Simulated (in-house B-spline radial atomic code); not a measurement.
**Mc¹⁰¹⁺: ionisation energy by several methods**

Wanted: one ionisation energy, Mc¹⁰¹⁺ to configuration [Ne] 3s2 3p1, up the ladder of functionals.

The numbers are computed with in-house B-spline radial atomic code version 1 (scalar-relativistic (X2C), several functionals, spin-polarised; spherical all-electron atom at the radial basis limit), except any that are marked as measured or tabulated.

## Step 1: What is computed

| Property | Result |
| --- | --- |
| element | moscovium (Z = 115) |
| charge | +101 |
| electrons | 14 |
| configuration | [Ne] 3s2 3p2 |
| nucleus | Fermi, rms radius 6.104 fm |

The outer shells:

[Ne] 3s2 3p2
```
[Ne] core
3s [↑↓]
3p [↑ ][↑ ][  ]
```

Where spins are not typed, each open shell is filled with up spins first.

The configuration is taken from the isoelectronic series, and need not be the lowest at this charge.

## Step 2: exchange-only LDA

The run's settings:

```ini
Z = 115
electrons = 14.0
configuration = [Ne] 3s2 3p2
hamiltonian = x2c
method = lda,
spin_polarised = True
nucleus = fermi
rms_radius = 6.103572572549927
mass_number = 290
atomic_mass = 290.196235
speed_of_light = 137.035999084
```

Main fields of the result record, rounded:

```text
{
  "status": "converged",
  "scf [iteration, energy, orbital gradient]": [
    [1, -34201.0025937, 21.3],
    [2, -34258.8585135, 0.983],
    [3, -34258.9651648, 0.468],
    [4, -34258.989281, 0.223],
    [5, -34258.9963043, 0.0107],
    [6, -34258.9963216, 6.86e-06],
    [7, -34258.9963216, 1.45e-08]
  ],
  "energy [hartree]": {"total": -34258.9963216, "kinetic": 56558.9151655, "nuclear": -92671.0813334, "coulomb": 2161.44658419, "xc": -308.276737857},
  "orbitals [hartree, bohr; first row names the columns]": [
    ["name", "occ", "eps", "<r>", "<r^2>", "<1/r>", "r_max"],
    ["1s up", 1.0, -7968.3331, 0.0082359, 0.00010473, 254.79, 0.0037283],
    ["1s down", 1.0, -7967.7236, 0.0082354, 0.00010472, 254.81, 0.0037281],
    ["2s up", 1.0, -1962.4941, 0.037502, 0.0017446, 65.122, 0.032058],
    ["2s down", 1.0, -1961.9875, 0.037499, 0.0017441, 65.119, 0.032061],
    ["2p up", 3.0, -1575.0204, 0.03829, 0.001823, 34.67, 0.029113],
    ["2p down", 3.0, -1574.3694, 0.038286, 0.0018224, 34.669, 0.029121],
    ["3s up", 1.0, -778.08291, 0.096226, 0.010763, 23.014, 0.091648],
    ["3s down", 1.0, -776.36004, 0.096221, 0.010763, 23.021, 0.091614],
    ["3p up", 2.0, -668.57898, 0.10279, 0.012378, 14.675, 0.097905]
  ],
  "sum_r [bohr^k]": {"-1": 923.2437, "1": 0.7192282, "2": 0.06091669},
  "radius_at_0.001 [bohr]": 0.3388,
  "radius_enclosing [bohr]": {"0.5": 0.03823, "0.9": 0.1119, "0.99": 0.1718},
  "slater [hartree]": {
    "F0(3s up,3s up)": 9.4078,
    "F0(3s up,3s down)": 9.4082,
    "F0(3s up,3p up)": 9.0473,
    "G1(3s up,3p up)": 5.6502,
    "F0(3s down,3s down)": 9.4086,
    "F0(3s down,3p up)": 9.0476,
    "F0(3p up,3p up)": 8.783,
    "F2(3p up,3p up)": 4.2305
  },
  "ionisation_energy [hartree]": 672.589681
}
```

It took 0.15 s on 1 thread, shared host.

The run also solves the next ion with the same method; the record keeps the difference, ionisation_energy. radius_at_0.001 is where the density falls to 0.001 electrons per bohr³.

Radial density 4πr²n(r) and radial functions P(r) = rR(r):

| r (bohr) | 4πr²n | 3s down | 3p up |
| --- | --- | --- | --- |
| 0.000750 | 113.4 | 1.6280 | 0.0709 |
| 0.00104 | 140.5 | 1.7912 | 0.1056 |
| 0.00144 | 168.6 | 1.9260 | 0.1577 |
| 0.00199 | 194.1 | 2.0053 | 0.2356 |
| 0.00275 | 212.0 | 1.9911 | 0.3520 |
| 0.00381 | 216.0 | 1.8292 | 0.5250 |
| 0.00527 | 201.7 | 1.4601 | 0.7713 |
| 0.00729 | 172.4 | 0.8315 | 1.1054 |
| 0.0101 | 144.2 | -0.0650 | 1.5211 |
| 0.0140 | 142.8 | -1.1143 | 1.9533 |
| 0.0193 | 177.0 | -1.9915 | 2.2310 |
| 0.0267 | 210.9 | -2.2169 | 2.0756 |
| 0.0370 | 183.7 | -1.2699 | 1.1482 |
| 0.0512 | 106.7 | 0.8040 | -0.6009 |
| 0.0709 | 63.13 | 2.9378 | -2.5373 |
| 0.0981 | 52.84 | 3.5458 | -3.4044 |
| 0.136 | 24.04 | 2.3146 | -2.5624 |
| 0.188 | 3.454 | 0.7874 | -1.0520 |
| 0.260 | 0.1072 | 0.1168 | -0.2001 |
| 0.360 | 0.0004268 | 0.0057 | -0.0135 |

Clear maxima of the radial density (full grid of the record): 0.0032, 0.027 bohr.

X-ray form factor of the spherical density:

| sinθ/λ (1/Å) | f (electrons) |
| --- | --- |
| 0 | 14.000 |
| 0.1 | 13.996 |
| 0.2 | 13.982 |
| 0.3 | 13.960 |
| 0.4 | 13.929 |
| 0.6 | 13.840 |
| 0.8 | 13.718 |
| 1 | 13.565 |
| 1.4 | 13.173 |
| 1.8 | 12.684 |
| 2.5 | 11.677 |
| 4 | 9.396 |
| 6 | 7.094 |

## Step 3: RPBE, a GGA

Changes to the settings of step 2:

```diff
@@ -4,3 +4,3 @@
 hamiltonian = x2c
-method = lda,
+method = rpbe,pbe
 spin_polarised = True
```

Main fields:

```text
{
  "status": "converged",
  "iterations": 7,
  "energy [hartree]": {"total": -34294.6836464, "kinetic": 56690.591466, "nuclear": -92803.6781937, "coulomb": 2162.73209894, "xc": -344.329017677},
  "orbitals [hartree, bohr; first row names the columns]": [
    ["name", "occ", "eps", "<r>"],
    ["1s up", 1.0, -7976.5467, 0.0082245],
    ["1s down", 1.0, -7975.9984, 0.0082239],
    ["2s up", 1.0, -1964.5983, 0.03746],
    ["2s down", 1.0, -1964.2151, 0.037459],
    ["2p up", 3.0, -1575.5081, 0.038278],
    ["2p down", 3.0, -1574.9492, 0.038276],
    ["3s up", 1.0, -778.79286, 0.096173],
    ["3s down", 1.0, -776.90581, 0.096184],
    ["3p up", 2.0, -668.85911, 0.10279]
  ],
  "sum_r [bohr^k]": {"-1": 924.8326, "1": 0.7189582, "2": 0.06087828},
  "ionisation_energy [hartree]": 672.838948
}
```

It took 0.12 s on 1 thread, shared host.

## Step 4: SCAN, a meta-GGA

Changes to the settings of step 3:

```diff
@@ -4,3 +4,3 @@
 hamiltonian = x2c
-method = rpbe,pbe
+method = scan,scan
 spin_polarised = True
```

Main fields:

```text
{
  "status": "converged",
  "iterations": 6,
  "energy [hartree]": {"total": -34287.9278361, "kinetic": 56643.0720698, "nuclear": -92756.1116146, "coulomb": 2162.59115059, "xc": -337.47944197},
  "orbitals [hartree, bohr; first row names the columns]": [
    ["name", "occ", "eps", "<r>"],
    ["1s up", 1.0, -7981.9753, 0.008227],
    ["1s down", 1.0, -7981.218, 0.0082262],
    ["2s up", 1.0, -1966.9639, 0.037452],
    ["2s down", 1.0, -1966.5302, 0.037455],
    ["2p up", 3.0, -1577.159, 0.038268],
    ["2p down", 3.0, -1576.4598, 0.038271],
    ["3s up", 1.0, -779.41773, 0.096231],
    ["3s down", 1.0, -777.01008, 0.096216],
    ["3p up", 2.0, -669.10392, 0.10279]
  ],
  "sum_r [bohr^k]": {"-1": 924.2182, "1": 0.7190084, "2": 0.06088785},
  "ionisation_energy [hartree]": 672.97085
}
```

Wall time 0.18 s (1 thread, shared host).

Meta-GGA runs start from a PBE run whose iterations are not counted.

## Step 5: PW91, a GGA

Changes to the settings of step 4:

```diff
@@ -4,3 +4,3 @@
 hamiltonian = x2c
-method = scan,scan
+method = pw91,pw91
 spin_polarised = True
```

Main fields:

```text
{
  "status": "converged",
  "iterations": 7,
  "energy [hartree]": {"total": -34293.121599, "kinetic": 56677.9789183, "nuclear": -92791.1073546, "coulomb": 2162.74270711, "xc": -342.735869803},
  "orbitals [hartree, bohr; first row names the columns]": [
    ["name", "occ", "eps", "<r>"],
    ["1s up", 1.0, -7976.7148, 0.0082255],
    ["1s down", 1.0, -7976.1545, 0.0082249],
    ["2s up", 1.0, -1964.563, 0.037465],
    ["2s down", 1.0, -1964.1311, 0.037463],
    ["2p up", 3.0, -1575.6733, 0.038278],
    ["2p down", 3.0, -1575.086, 0.038275],
    ["3s up", 1.0, -778.78364, 0.096171],
    ["3s down", 1.0, -777.01783, 0.096177],
    ["3p up", 2.0, -668.904, 0.10278]
  ],
  "sum_r [bohr^k]": {"-1": 924.6654, "1": 0.718941, "2": 0.06087548},
  "ionisation_energy [hartree]": 672.898934
}
```

Wall time 0.12 s (1 thread, shared host).

## Step 6: Hartree-Fock

Changes to the settings of step 5:

```diff
@@ -4,3 +4,3 @@
 hamiltonian = x2c
-method = pw91,pw91
+method = hf
 spin_polarised = True
```

Main fields:

```text
{
  "status": "converged",
  "iterations": 7,
  "energy [hartree]": {"total": -34277.9991678, "kinetic": 56579.5247369, "nuclear": -92692.2979719, "coulomb": 2157.83904195, "exact_exchange": -323.064974739},
  "orbitals [hartree, bohr; first row names the columns]": [
    ["name", "occ", "eps", "<r>"],
    ["1s up", 1.0, -8025.6735, 0.0082197],
    ["1s down", 1.0, -8024.6145, 0.0082183],
    ["2s up", 1.0, -1981.4113, 0.037425],
    ["2s down", 1.0, -1980.6784, 0.037425],
    ["2p up", 3.0, -1587.5604, 0.038257],
    ["2p down", 3.0, -1586.1832, 0.038265],
    ["3s up", 1.0, -783.9486, 0.096261],
    ["3s down", 1.0, -780.17616, 0.096294],
    ["3p up", 2.0, -672.74593, 0.10283]
  ],
  "sum_r [bohr^k]": {"-1": 923.4504, "1": 0.7190757, "2": 0.06090148},
  "ionisation_energy [hartree]": 672.721119
}
```

Wall time 0.18 s (1 thread, shared host).

## Step 7: TPSS, a meta-GGA

Changes to the settings of step 6:

```diff
@@ -4,3 +4,3 @@
 hamiltonian = x2c
-method = hf
+method = tpss,tpss
 spin_polarised = True
```

Main fields:

```text
{
  "status": "converged",
  "iterations": 9,
  "energy [hartree]": {"total": -34289.4818076, "kinetic": 56654.850952, "nuclear": -92767.9000784, "coulomb": 2162.61022213, "xc": -339.042903438},
  "orbitals [hartree, bohr; first row names the columns]": [
    ["name", "occ", "eps", "<r>"],
    ["1s up", 1.0, -7978.5291, 0.0082255],
    ["1s down", 1.0, -7977.9044, 0.0082249],
    ["2s up", 1.0, -1965.0611, 0.037461],
    ["2s down", 1.0, -1964.6974, 0.037462],
    ["2p up", 3.0, -1575.8589, 0.038275],
    ["2p down", 3.0, -1575.3013, 0.038275],
    ["3s up", 1.0, -778.89575, 0.096193],
    ["3s down", 1.0, -776.90017, 0.096193],
    ["3p up", 2.0, -668.92911, 0.10279]
  ],
  "sum_r [bohr^k]": {"-1": 924.3749, "1": 0.71898, "2": 0.06088117},
  "ionisation_energy [hartree]": 672.88709
}
```

Wall time 0.34 s (1 thread, shared host).

## Step 8: LDA (VWN5)

Changes to the settings of step 7:

```diff
@@ -4,3 +4,3 @@
 hamiltonian = x2c
-method = tpss,tpss
+method = lda,vwn
 spin_polarised = True
```

Main fields:

```text
{
  "status": "converged",
  "iterations": 7,
  "energy [hartree]": {"total": -34261.1386492, "kinetic": 56559.6214261, "nuclear": -92671.8141825, "coulomb": 2161.47647567, "xc": -310.422368522},
  "orbitals [hartree, bohr; first row names the columns]": [
    ["name", "occ", "eps", "<r>"],
    ["1s up", 1.0, -7968.5315, 0.0082359],
    ["1s down", 1.0, -7967.9262, 0.0082354],
    ["2s up", 1.0, -1962.6591, 0.037502],
    ["2s down", 1.0, -1962.1602, 0.037499],
    ["2p up", 3.0, -1575.1823, 0.03829],
    ["2p down", 3.0, -1574.5409, 0.038286],
    ["3s up", 1.0, -778.19727, 0.096223],
    ["3s down", 1.0, -776.53692, 0.096221],
    ["3p up", 2.0, -668.6893, 0.10278]
  ],
  "sum_r [bohr^k]": {"-1": 923.2508, "1": 0.7192126, "2": 0.06091341},
  "ionisation_energy [hartree]": 672.702956
}
```

It took 0.1 s on 1 thread, shared host.

## Step 9: Results

| method | rung | total energy (hartree) | ΔSCF (eV) | −ε highest (eV) |
| --- | --- | --- | --- | --- |
| exchange-only LDA | LDA | -34258.9963 | 18302.1 | 18193.0 (3p up) |
| LDA (VWN5) | LDA | -34261.1386 | 18305.2 | 18196.0 (3p up) |
| RPBE | GGA | -34294.6836 | 18308.9 | 18200.6 (3p up) |
| PW91 | GGA | -34293.1216 | 18310.5 | 18201.8 (3p up) |
| SCAN | meta-GGA | -34287.9278 | 18312.5 | 18207.2 (3p up) |
| TPSS | meta-GGA | -34289.4818 | 18310.2 | 18202.5 (3p up) |
| Hartree-Fock | Hartree-Fock | -34277.9992 | 18305.7 | 18306.3 (3p up) |

What this shows: For the ionisation energy the methods span 10.4 eV, from exchange-only LDA (18302.1 eV) to SCAN (18312.5 eV), which is 0.057 % of the mean. No tabulated value is at hand. Relativistic terms that a run leaves out are large in so heavy an atom.

What each method cost (CPU seconds, one thread, shared host; runs marked * also made radial tables):

| method | CPU time |
| --- | --- |
| LDA (VWN5) | 0.1 s |
| RPBE | 0.12 s |
| PW91 | 0.12 s |
| exchange-only LDA* | 0.15 s |
| SCAN | 0.18 s |
| Hartree-Fock | 0.18 s |
| TPSS | 0.34 s |
